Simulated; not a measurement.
# Ga2O: phonon spectrum

The task, for Ga2O: find the equilibrium cell, compute its response, tighten the relaxation for response calculations and test dynamical stability over the zone.

Program: an electronic-structure code. Level of theory: DFT PBEsol, scalar-relativistic, plane waves, PAW. These are calculated values, not measurements.

1 further run of the same task is left out (set aside as unsound or not needed).

**1. The system as given**

Symmetry: Fm-3m, No. 225, cubic system. Conventional cell: a = 5.006 Å, b = 5.006 Å, c = 5.006 Å, α = 90.00°, β = 90.00°, γ = 90.00°. Around Ga (site symmetry -43m) lie 4 O at 2.17 Å. O (site symmetry m-3m) has 8 Ga at 2.17 Å in its first shell of neighbours.

As a file:

```cif
data_structure
_symmetry_space_group_name_H-M 'Fm-3m'
_symmetry_Int_Tables_number 225
_cell_length_a 5.0059
_cell_length_b 5.0059
_cell_length_c 5.0059
_cell_angle_alpha 90.000
_cell_angle_beta 90.000
_cell_angle_gamma 90.000
_cell_volume 125.44
loop_
_atom_site_label
_atom_site_type_symbol
_atom_site_symmetry_multiplicity
_atom_site_Wyckoff_symbol
_atom_site_fract_x
_atom_site_fract_y
_atom_site_fract_z
_atom_site_occupancy
Ga1 Ga 8 c 0.25000 0.75000 0.75000 1
O1 O 4 a 0.00000 0.00000 0.00000 1
```

The cell was made up by rule, so the compound may not exist in this form.

**2. Quick check of gap, pressure and forces**

File input.yaml:

```yaml
crystal:
  lattice:
    - [0.0, 2.5029350649, 2.5029350649]
    - [2.5029350649, 0.0, 2.5029350649]
    - [2.5029350649, 2.5029350649, 0.0]
  atoms:
    - { symbol: Ga, position: [0.25, 0.25, 0.25] }
    - { symbol: Ga, position: [0.75, 0.75, 0.75] }
    - { symbol: O, position: [0.0, 0.0, 0.0] }
basis:
  ecutwfc: 420
kpoints:
  mp_grid: { grid: [6, 6, 6] }
hamiltonian:
  xc: pbesol
scf:
  occupations: { method: gaussian, width: 0.1 }
output:
  forces: true
  stress: true
  eigenvalues: true
```

Command:

```bash
> dft run input.yaml --threads 2 --pin off --max-ram 6144MiB --backend cpu --events-out ev --progress --plain --runs-dir out
```

The log of the run, shortened:

```text
Warning: RAYON_NUM_THREADS=2 ignored (pool sized by the plan → 2); use --threads N
[...]
Pseudopotentials: kind: paw
Pseudopotential: Ga, paw, valence charge 13, recommended cutoff 420 eV (normal), Ga.paw
Pseudopotential: O, paw, valence charge 6, recommended cutoff 420 eV (normal), O.paw
Functional definition: PBEsol
[...]
Crystal: 3 atoms, lattice volume = 31.360 Å³
Basis set: ecut = 420 eV, 609 PW (Γ), exchange–correlation on 48×48×48 points (8 copies of the dense FFT grid, shifted against one another)
Bands: 20, of which v1, the nominal top of the filled ones, is band 16 counted from 1 (15 counted from 0)
Symmetry: 48 space group operations
Space group: Fm-3m (ITA 225), of the structure as read, at distance tolerance 3.2e-5 Å
k-points: 16 of 216
[...]
SCF iter   1: F=—  HF=-8042.275589 eV  |F-HF|=—  |Δ(HF+E_count)|=         —  Δρ=8.69e-3  dr2=1.80e-2  ethr=1.77e-3  ⟨swp⟩=4.6  Hψ=1289  notcnv=0
[...]
SCF iter   6: F=-8042.271519 eV  HF=-8042.271519 eV  |F-HF|=2.11e-10  |Δ(HF+E_count)|=   3.63e-9  Δρ=1.71e-6  dr2=4.66e-10  ethr=9.88e-11  ⟨swp⟩=2.3  Hψ=1131  notcnv=0
[...]
SCF converged after 6 iterations
Free energy (F): -8042.271519 eV
[...]
E sigma→0 (E₀):  -8042.265621 eV
Entropy (-TS):   -0.011796 eV (-3.932 meV/atom)
Fermi energy:    15.678496 eV
[...]
--- Forces (eV/Å), atoms counted from 1 ---
  atom   1  Ga    -0.00000000     0.00000000     0.00000000
  atom   2  Ga    -0.00000000    -0.00000000    -0.00000000
  atom   3  O     -0.00000000     0.00000000    -0.00000000
[...]
--- Stress (GPa, compression-positive) ---
       69.628699       0.000000       0.000000
        0.000000      69.628699      -0.000000
        0.000000      -0.000000      69.628699
  P = ⅓ Tr σ = 69.6287 GPa (696.287 kbar)
--- Band table (eV; the first three rows and the last of 16) ---
  k-point 0: bands = ["-6.5036", "-0.8179", "-0.8179", "-0.7262", "-0.7262", "-0.7262", "0.1290", "0.1290", "0.1290", "0.3805", "0.3805", "6.8997", "9.8263", "9.8263", "9.8263", "17.0428", "17.0428", "17.0428", "21.4399", "24.3315"]
[...]
```

It took 2.6 s on 2 threads of Oxide Virtual Turin-like (Zen 5), shared host; peak memory 0.31 GiB.

Read-out: pressure 69.6 GPa, largest force 0.00 eV/Å, gap on this mesh none (metal). Stress or forces are large, so a loose relaxation on a coarse mesh comes first.

**3. A loose first relaxation**

input.yaml, as its differences from that of step 2:

```diff
@@ -12,3 +12,3 @@
 kpoints:
-  mp_grid: { grid: [6, 6, 6] }
+  mp_grid: { grid: [8, 8, 8] }
 hamiltonian:
@@ -21 +21,6 @@
   eigenvalues: true
+relax:
+  adjacent_minimum: "off"
+  f_tol: 0.05
+  max_steps: 80
+  cell: { stress_tol: 0.5 }
```

Command:

```bash
> dft run input.yaml --threads 2 --pin off --max-ram 6144MiB --backend cpu --events-out ev --progress --plain --runs-dir out
```

The log of the run:

```text
Warning: RAYON_NUM_THREADS=2 ignored (pool sized by the plan → 2); use --threads N
Engine: dft, x86_64-unknown-linux-gnu
Pseudopotentials: kind: paw
Pseudopotential: Ga, paw, valence charge 13, recommended cutoff 420 eV (normal), Ga.paw
Pseudopotential: O, paw, valence charge 6, recommended cutoff 420 eV (normal), O.paw
Functional definition: PBEsol
  exchange = pbesol_x
  correlation = pbesol_c
Crystal: 3 atoms, lattice volume = 31.360 Å³
Basis set: ecut = 420 eV, 609 PW (Γ), exchange–correlation on 48×48×48 points (8 copies of the dense FFT grid, shifted against one another)
Bands: 20, of which v1, the nominal top of the filled ones, is band 16 counted from 1 (15 counted from 0)
Symmetry: 48 space group operations
Space group: Fm-3m (ITA 225), of the structure as read, at distance tolerance 3.2e-5 Å
k-points: 29 of 512
Non-local potential: Ga, projectors of the file, l = 0: 2, l = 1: 2, l = 2: 3, l = 3: 1
Non-local potential: O, projectors of the file, l = 0: 2, l = 1: 2, l = 2: 1
PAW form: soft (Blöchl's): semilocal exchange-correlation on the pseudo side does not see the compensation charge
PAW frozen core: Ga, regenerated for the run's functional, and the local potential with it (the file was generated under x = pbe(κ = 0.804, μ = 0.2195149727645171), c = pbe(β = 0.06672455060314922))
PAW frozen core: O, regenerated for the run's functional, and the local potential with it (the file was generated under x = pbe(κ = 0.804, μ = 0.2195149727645171), c = pbe(β = 0.06672455060314922))
PAW one-centre angular grid: Ga, 590 points (default); XC on 64 Gauss nodes
PAW one-centre angular grid: O, 110 points (default); XC on 64 Gauss nodes
Initial density: superposition of atomic densities (neutral atoms: chi_scale 0, normalization atom), corrected by the library's trained network
Initial wavefunctions: pseudopotential atomic-orbital guess
Functional: x = pbesol(κ = 0.804, μ = 0.12345679012345678), c = pbesol(β = 0.046)
SCF iter   1: F=—  HF=-8042.255900 eV  |F-HF|=—  |Δ(HF+E_count)|=         —  Δρ=7.45e-3  dr2=9.87e-3  ethr=1.77e-3  ⟨swp⟩=4.6  Hψ=2372  notcnv=0
preconditioner: auto → Kerker (q_TF=auto, 2.737 Å⁻¹)  [metal: Δε(μ)=0.058 eV  Ē_g=17.111 eV  σ=0.100 eV  W_gap=0.31  n_scr=14 (ndim 8)  ℏωp=37.5 eV  f_vac=0.000  D(μ)=2.00/eV (n_scr^D=14)]
SCF iter   2: F=—  HF=-8042.253697 eV  |F-HF|=—  |Δ(HF+E_count)|=   2.20e-3  Δρ=3.09e-3  dr2=2.26e-3  ethr=3.08e-5  ⟨swp⟩=2.3  Hψ=1249  notcnv=0
SCF iter   3: F=—  HF=-8042.253367 eV  |F-HF|=—  |Δ(HF+E_count)|=   3.30e-4  Δρ=1.52e-3  dr2=4.80e-4  ethr=7.07e-6  ⟨swp⟩=2.1  Hψ=1007  notcnv=0
SCF iter   4: F=—  HF=-8042.253276 eV  |F-HF|=—  |Δ(HF+E_count)|=   9.10e-5  Δρ=3.72e-4  dr2=3.14e-5  ethr=1.50e-6  ⟨swp⟩=2.6  Hψ=1067  notcnv=0
SCF iter   5: F=—  HF=-8042.253277 eV  |F-HF|=—  |Δ(HF+E_count)|=   5.71e-7  Δρ=8.74e-5  dr2=2.81e-6  ethr=9.80e-8  ⟨swp⟩=2.8  Hψ=1051  notcnv=0
SCF iter   6: F=-8042.253276 eV  HF=-8042.253276 eV  |F-HF|=6.12e-9  |Δ(HF+E_count)|=   8.08e-7  Δρ=2.16e-5  dr2=8.76e-8  ethr=3.13e-10  ⟨swp⟩=3.4  Hψ=2327  notcnv=0
SCF 1 converged in 6 iterations: F = -8042.253276 eV  dr2 = 8.76e-8
relax step   1: F+E_penalty+E_count = -8042.25327580 eV  Δ(F+E_penalty+E_count) = +0.000e0 eV  max|allowed force component| = 4.896e-17 eV/Å  Δτ_max = 0.0000 Å  P = +70.108 GPa  Ω = 31.360 Å³  (6 SCF iters, dr2 threshold 1.00e-7 eV, accepted)
Crystal: 3 atoms, lattice volume = 36.174 Å³
Basis set: ecut = 420 eV, 725 PW (Γ), exchange–correlation on 48×48×48 points (8 copies of the dense FFT grid, shifted against one another)
Initial density: handed on by an earlier stage of this run
Initial wavefunctions: those handed on with the density
iter 1 solved again at ethr=1.05e-4 eV; its pass at ethr=3.10e-3 eV (dr2=3.36e-2 eV) is discarded
SCF iter   1: F=—  HF=-8043.766343 eV  |F-HF|=—  |Δ(HF+E_count)|=         —  Δρ=1.01e-2  dr2=3.36e-2  ethr=1.05e-4  ⟨swp⟩=1.1  Hψ=3688  notcnv=0
preconditioner: auto → Kerker (q_TF=auto, 2.673 Å⁻¹)  [metal: Δε(μ)=0.031 eV  Ē_g=16.330 eV  σ=0.100 eV  W_gap=0.17  n_scr=14 (ndim 8)  ℏωp=34.9 eV  f_vac=0.000  D(μ)=3.44/eV (n_scr^D=58)]
SCF iter   2: F=—  HF=-8043.761257 eV  |F-HF|=—  |Δ(HF+E_count)|=   5.09e-3  Δρ=6.08e-3  dr2=1.66e-2  ethr=1.05e-4  ⟨swp⟩=1.0  Hψ=580  notcnv=0
SCF iter   3: F=—  HF=-8043.756674 eV  |F-HF|=—  |Δ(HF+E_count)|=   4.58e-3  Δρ=1.72e-3  dr2=1.60e-3  ethr=5.19e-5  ⟨swp⟩=2.0  Hψ=743  notcnv=0
SCF iter   4: F=—  HF=-8043.756620 eV  |F-HF|=—  |Δ(HF+E_count)|=   5.41e-5  Δρ=9.35e-4  dr2=2.06e-4  ethr=4.99e-6  ⟨swp⟩=2.0  Hψ=996  notcnv=0
SCF iter   5: F=—  HF=-8043.756348 eV  |F-HF|=—  |Δ(HF+E_count)|=   2.72e-4  Δρ=2.58e-4  dr2=1.76e-5  ethr=6.43e-7  ⟨swp⟩=2.3  Hψ=1117  notcnv=0
SCF iter   6: F=—  HF=-8043.756362 eV  |F-HF|=—  |Δ(HF+E_count)|=   1.39e-5  Δρ=9.69e-5  dr2=1.85e-6  ethr=5.49e-8  ⟨swp⟩=2.0  Hψ=905  notcnv=0
SCF iter   7: F=-8043.756362 eV  HF=-8043.756362 eV  |F-HF|=3.17e-8  |Δ(HF+E_count)|=   4.73e-7  Δρ=1.55e-5  dr2=5.75e-8  ethr=9.37e-10  ⟨swp⟩=6.2  Hψ=2763  notcnv=0
SCF 2 converged in 7 iterations: F = -8043.756362 eV  dr2 = 5.75e-8
relax step   2: F+E_penalty+E_count = -8043.75636212 eV  Δ(F+E_penalty+E_count) = -1.503e0 eV  max|allowed force component| = 7.517e-17 eV/Å  Δτ_max = 0.0000 Å  P = +34.505 GPa  Ω = 36.174 Å³  energy of the carried Pulay correction = -1.261e-2 eV  (7 SCF iters, dr2 threshold 3.00e-7 eV, accepted)
Crystal: 3 atoms, lattice volume = 41.456 Å³
Basis set: ecut = 420 eV, 869 PW (Γ), exchange–correlation on 48×48×48 points (8 copies of the dense FFT grid, shifted against one another)
iter 1 solved again at ethr=9.94e-5 eV; its pass at ethr=3.10e-3 eV (dr2=3.18e-2 eV) is discarded
SCF iter   1: F=—  HF=-8044.499128 eV  |F-HF|=—  |Δ(HF+E_count)|=         —  Δρ=7.26e-3  dr2=3.16e-2  ethr=9.94e-5  ⟨swp⟩=1.5  Hψ=3716  notcnv=0
preconditioner: auto → Kerker (q_TF=auto, 2.613 Å⁻¹)  [metal: Δε(μ)=0.018 eV  Ē_g=15.588 eV  σ=0.100 eV  W_gap=0.10  n_scr=14 (ndim 8)  ℏωp=32.6 eV  f_vac=0.000  D(μ)=2.51/eV (n_scr^D=26)]
SCF iter   2: F=—  HF=-8044.495094 eV  |F-HF|=—  |Δ(HF+E_count)|=   4.03e-3  Δρ=4.81e-3  dr2=1.69e-2  ethr=9.88e-5  ⟨swp⟩=1.0  Hψ=580  notcnv=0
SCF iter   3: F=—  HF=-8044.491585 eV  |F-HF|=—  |Δ(HF+E_count)|=   3.51e-3  Δρ=1.76e-3  dr2=1.13e-3  ethr=5.27e-5  ⟨swp⟩=2.3  Hψ=1018  notcnv=0
SCF iter   4: F=—  HF=-8044.490749 eV  |F-HF|=—  |Δ(HF+E_count)|=   8.36e-4  Δρ=9.18e-4  dr2=2.39e-4  ethr=3.55e-6  ⟨swp⟩=2.5  Hψ=1135  notcnv=0
SCF iter   5: F=—  HF=-8044.490814 eV  |F-HF|=—  |Δ(HF+E_count)|=   6.47e-5  Δρ=1.93e-4  dr2=2.24e-5  ethr=7.45e-7  ⟨swp⟩=1.0  Hψ=581  notcnv=0
SCF iter   6: F=—  HF=-8044.490815 eV  |F-HF|=—  |Δ(HF+E_count)|=   9.14e-7  Δρ=4.18e-5  dr2=6.32e-7  ethr=7.00e-8  ⟨swp⟩=2.4  Hψ=1005  notcnv=0
SCF iter   7: F=-8044.490815 eV  HF=-8044.490815 eV  |F-HF|=1.29e-8  |Δ(HF+E_count)|=   1.95e-7  Δρ=9.98e-6  dr2=2.61e-8  ethr=9.37e-10  ⟨swp⟩=5.9  Hψ=2660  notcnv=0
SCF 3 converged in 7 iterations: F = -8044.490815 eV  dr2 = 2.61e-8
relax step   3: F+E_penalty+E_count = -8044.49081471 eV  Δ(F+E_penalty+E_count) = -7.345e-1 eV  max|allowed force component| = 5.243e-17 eV/Å  Δτ_max = 0.0000 Å  P = +12.434 GPa  Ω = 41.456 Å³  energy of the carried Pulay correction = -2.455e-2 eV  (7 SCF iters, dr2 threshold 3.00e-7 eV, accepted)
[... 12 lines left out ...]
relax step   4: F+E_penalty+E_count = -8044.63549917 eV  Δ(F+E_penalty+E_count) = -1.447e-1 eV  max|allowed force component| = 4.014e-17 eV/Å  Δτ_max = 0.0000 Å  P = +1.031 GPa  Ω = 45.163 Å³  energy of the carried Pulay correction = -3.197e-2 eV  (7 SCF iters, dr2 threshold 3.00e-7 eV, accepted)
[... 9 lines left out ...]
relax step   5: F+E_penalty+E_count = -8044.63596804 eV  Δ(F+E_penalty+E_count) = -4.689e-4 eV  max|allowed force component| = 5.397e-17 eV/Å  Δτ_max = 0.0000 Å  P = -0.012 GPa  Ω = 45.531 Å³  energy of the carried Pulay correction = -3.267e-2 eV  (5 SCF iters, dr2 threshold 3.00e-7 eV, accepted)
[... 14 lines left out ...]
relax step   6: F+E_penalty+E_count = -8044.85512539 eV  Δ(F+E_penalty+E_count) = -2.192e-1 eV  max|allowed force component| = 5.860e-17 eV/Å  Δτ_max = 0.0000 Å  P = +6.175 GPa  Ω = 45.531 Å³  stress off target by 6.17e0 GPa  SCF on the basis re-selected at this cell (its energy is not comparable with the rows above)  (8 SCF iters)
[... 12 lines left out ...]
relax step   7: F+E_penalty+E_count = -8044.90920159 eV  Δ(F+E_penalty+E_count) = -5.408e-2 eV  max|allowed force component| = 9.869e-17 eV/Å  Δτ_max = 0.0000 Å  P = +2.460 GPa  Ω = 47.761 Å³  energy of the carried Pulay correction = -5.043e-3 eV  (6 SCF iters, dr2 threshold 3.00e-7 eV, accepted)
[... 9 lines left out ...]
relax step   8: F+E_penalty+E_count = -8044.91610309 eV  Δ(F+E_penalty+E_count) = -6.902e-3 eV  max|allowed force component| = 8.404e-17 eV/Å  Δτ_max = 0.0000 Å  P = -0.296 GPa  Ω = 49.807 Å³  energy of the carried Pulay correction = -1.136e-2 eV  (5 SCF iters, dr2 threshold 3.00e-7 eV, accepted)
Basis set: ecut = 420 eV, 941 PW (Γ), exchange–correlation on 60×60×60 points (8 copies of the dense FFT grid, shifted against one another)
iter 1 solved again at ethr=2.48e-7 eV; its pass at ethr=3.10e-3 eV (dr2=7.92e-5 eV) is discarded
SCF iter   1: F=—  HF=-8044.926355 eV  |F-HF|=—  |Δ(HF+E_count)|=         —  Δρ=1.27e-3  dr2=7.02e-5  ethr=2.48e-7  ⟨swp⟩=2.6  Hψ=3639  notcnv=0
preconditioner: auto → LDOS  [metal: Δε(μ)=0.058 eV  Ē_g=14.794 eV  σ=0.100 eV  W_gap=0.32  n_scr=14 (ndim 8)  ℏωp=29.8 eV  f_vac=0.020  D(μ)=1.11/eV (n_scr^D=8)  β→1.0]
SCF iter   2: F=—  HF=-8044.928342 eV  |F-HF|=—  |Δ(HF+E_count)|=   1.99e-3  Δρ=3.54e-4  dr2=5.01e-5  ethr=2.19e-7  ⟨swp⟩=2.0  Hψ=1045  notcnv=0
SCF iter   3: F=—  HF=-8044.928332 eV  |F-HF|=—  |Δ(HF+E_count)|=   1.01e-5  Δρ=5.88e-5  dr2=7.41e-7  ethr=1.56e-7  ⟨swp⟩=2.1  Hψ=733  notcnv=0
SCF iter   4: F=—  HF=-8044.928329 eV  |F-HF|=—  |Δ(HF+E_count)|=   2.78e-6  Δρ=3.46e-5  dr2=3.67e-7  ethr=2.32e-9  ⟨swp⟩=2.0  Hψ=1017  notcnv=0
SCF iter   5: F=—  HF=-8044.928329 eV  |F-HF|=—  |Δ(HF+E_count)|=   3.87e-7  Δρ=4.46e-6  dr2=4.79e-9  ethr=1.15e-9  ⟨swp⟩=2.0  Hψ=1008  notcnv=0
SCF iter   6: F=-8044.928329 eV  HF=-8044.928329 eV  |F-HF|=1.27e-11  |Δ(HF+E_count)|=   4.09e-9  Δρ=2.76e-7  dr2=3.24e-11  ethr=9.37e-12  ⟨swp⟩=4.0  Hψ=2038  notcnv=0
SCF 9 converged in 6 iterations: F = -8044.928329 eV  dr2 = 3.24e-11
relax step   9: F+E_penalty+E_count = -8044.92832902 eV  Δ(F+E_penalty+E_count) = -1.223e-2 eV  max|allowed force component| = 9.021e-17 eV/Å  Δτ_max = 0.0000 Å  P = -0.216 GPa  Ω = 49.807 Å³  stress off target by 2.16e-1 GPa  SCF on the basis re-selected at this cell (its energy is not comparable with the rows above)  (6 SCF iters)
basis re-selected at this cell: Δ(F+E_penalty+E_count) = -1.223e-2 eV, ΔP = +0.080 GPa vs the last step (what re-selecting the basis moved, of the pressure what is left beyond the Pulay correction that the steps carried, after the strain that the cell walked since its last selection, with what the two solves' SCF thresholds leave and, on support functions, any second-order correction that the steps lacked; it is no measure of the basis error at this ecutwfc). The dense FFT grid was sized anew with the basis: this SCF ran on 30×30×30 points, the steps before it on 27×27×27, so part of this shift can come from that change (see relax.cell in the input reference). This SCF's stress stands 2.16e-1 GPa from its target on what of the cell is left free (relax.cell.stress_tol is 5.00e-1 GPa) and its largest allowed force component is 9.02e-17 eV/Å (relax.f_tol is 5.00e-2 eV/Å): within both
SCF converged after 6 iterations
Free energy (F): -8044.928329 eV
Harris-Foulkes:  -8044.928329 eV  (|F-HF|=1.27e-11)
Internal energy: -8044.922789 eV  (E = F + TS)
E sigma→0 (E₀):  -8044.925559 eV
Entropy (-TS):   -0.005540 eV (-1.847 meV/atom)
Fermi energy:    7.895505 eV
--- Per-component energies (eV) ---
  E_band       = -114.354119
  E_kinetic    = 399.537542
  E_local      = -4067.353665  (includes V_loc(G=0)·N_el)
  E_nonlocal   = 892.631472
  E_hartree    = 1853.740774
  E_xc         = -210.194990
  E_vxc        = -209.209393  (∫ρ·V_xc dr)
  E_paw        = -4038.726065  (= ΣΔE_a)
  E_vpaw       = -837.444050  (= ΣTr[D̂ρ^β])
  E_aug_tail   = 0.002124  (compensation charges beyond the density's cutoff)
  E_ewald      = -2876.321225
  E_core_change = 1.761244  (= ΣΔE_core)
  E_smearing   = -0.005540  (= −TS)
  E_closure    = -0.000000  (closes the sum)
  Σ components = -8044.928329   (vs F -8044.928329, Δ=0.00e0)
--- Forces (eV/Å), atoms counted from 1 ---
  atom   1  Ga     0.00000000    -0.00000000    -0.00000000
  atom   2  Ga    -0.00000000     0.00000000     0.00000000
  atom   3  O     -0.00000000     0.00000000     0.00000000
  max |Σ_I F_I| component: 1.39e-17 eV/Å
--- Stress (GPa, compression-positive) ---
       -0.215798      -0.000000       0.000000
       -0.000000      -0.215798      -0.000000
        0.000000      -0.000000      -0.215798
  P = ⅓ Tr σ = -0.2158 GPa (-2.158 kbar)
--- Band table (eV; the first three rows and the last of 29) ---
  k-point 0: bands = ["-9.9813", "-6.9520", "-6.9520", "-6.8618", "-6.8618", "-6.8618", "-6.6402", "-6.6402", "-6.6402", "-6.5514", "-6.5514", "0.4521", "4.7212", "4.7212", "4.7212", "9.2203", "9.7527", "9.7527", "9.7527", "15.1977"]
  k-point 1: bands = ["-9.9540", "-6.9382", "-6.9382", "-6.8513", "-6.8513", "-6.8387", "-6.6475", "-6.6466", "-6.6466", "-6.5677", "-6.5677", "0.4136", "4.6470", "4.6470", "4.6691", "7.8493", "9.9302", "9.9302", "11.3518", "14.5184"]
  k-point 2: bands = ["-9.8886", "-6.8985", "-6.8985", "-6.8227", "-6.8227", "-6.7816", "-6.6656", "-6.6656", "-6.6597", "-6.6136", "-6.6136", "0.3404", "4.1474", "4.4873", "4.4873", "7.3458", "10.2942", "10.2942", "12.1431", "13.7000"]
  k-point 28: bands = ["-9.7449", "-6.8658", "-6.8658", "-6.8035", "-6.7241", "-6.7241", "-6.6742", "-6.6725", "-6.6657", "-6.6657", "-6.6352", "1.4087", "1.4087", "3.0218", "7.3590", "7.3590", "8.0664", "8.3111", "12.9025", "12.9025"]
--- Relaxed structure (7 steps of the walk, 7 accepted, 2 SCFs on fresh bases) ---
  F+E_penalty+E_count = -8044.92832902 eV   max|allowed force component| = 9.021e-17 eV/Å   (the final SCF, on the basis selected at the relaxed cell)
  cell:  # Å, volume = 49.8069 Å³
    - [3.168684464304665e-34, 2.9202485731878154, 2.9202485731878154]
    - [2.9202485731878154, -1.6273344411408006e-33, 2.9202485731878154]
    - [2.9202485731878154, 2.9202485731878154, -1.0668435193875132e-34]
  atoms:
    - { symbol: Ga, position: [0.24999999999999997, 0.24999999999999997, 0.24999999999999997] }
    - { symbol: Ga, position: [0.7499999999999999, 0.7499999999999999, 0.7499999999999999] }
    - { symbol: O, position: [-7.25384463005471e-35, 7.614533037074005e-35, 4.835896420036473e-35] }
```

Wall time 8.3 s (2 threads of Oxide Virtual Turin-like (Zen 5), shared host); peak memory 0.37 GiB.

Relaxation path:

```
step  E - E(step 1) (eV/cell)  largest force component (eV/Å)  pressure (GPa)  volume (Å³)
   1                   0.0000                          0.0000           70.11        31.36
   2                  -1.5031                          0.0000           34.51        36.17
   3                  -2.2375                          0.0000           12.43        41.46
   4                  -2.3822                          0.0000            1.03        45.16
   5                  -2.3827                          0.0000           -0.01        45.53
   6                  -2.6018                          0.0000            6.17        45.53
   7                  -2.6559                          0.0000            2.46        47.76
   8                  -2.6628                          0.0000           -0.30        49.81
   9                  -2.6751                          0.0000           -0.22        49.81
```

Step 1 is the start. Steps 6, 9 each repeat the geometry before them on a plane-wave basis chosen anew, so the energy can jump there without any move.

Lengths and angles in the start's conventional setting:

|  | before | after | change |
| --- | --- | --- | --- |
| a (Å) | 5.006 | 5.840 | +16.7 % |
| b (Å) | 5.006 | 5.840 | +16.7 % |
| c (Å) | 5.006 | 5.840 | +16.7 % |
| volume (Å³/atom) | 10.45 | 16.60 | +58.8 % |
| shortest distance (Å) | 2.168 | 2.529 | +16.7 % |
| space group (0.01 Å) | Fm-3m | Fm-3m | same |

The run keeps the 48 symmetry operations of the start, so it could not have lowered the symmetry.

(Continued in part 2 of 2.)
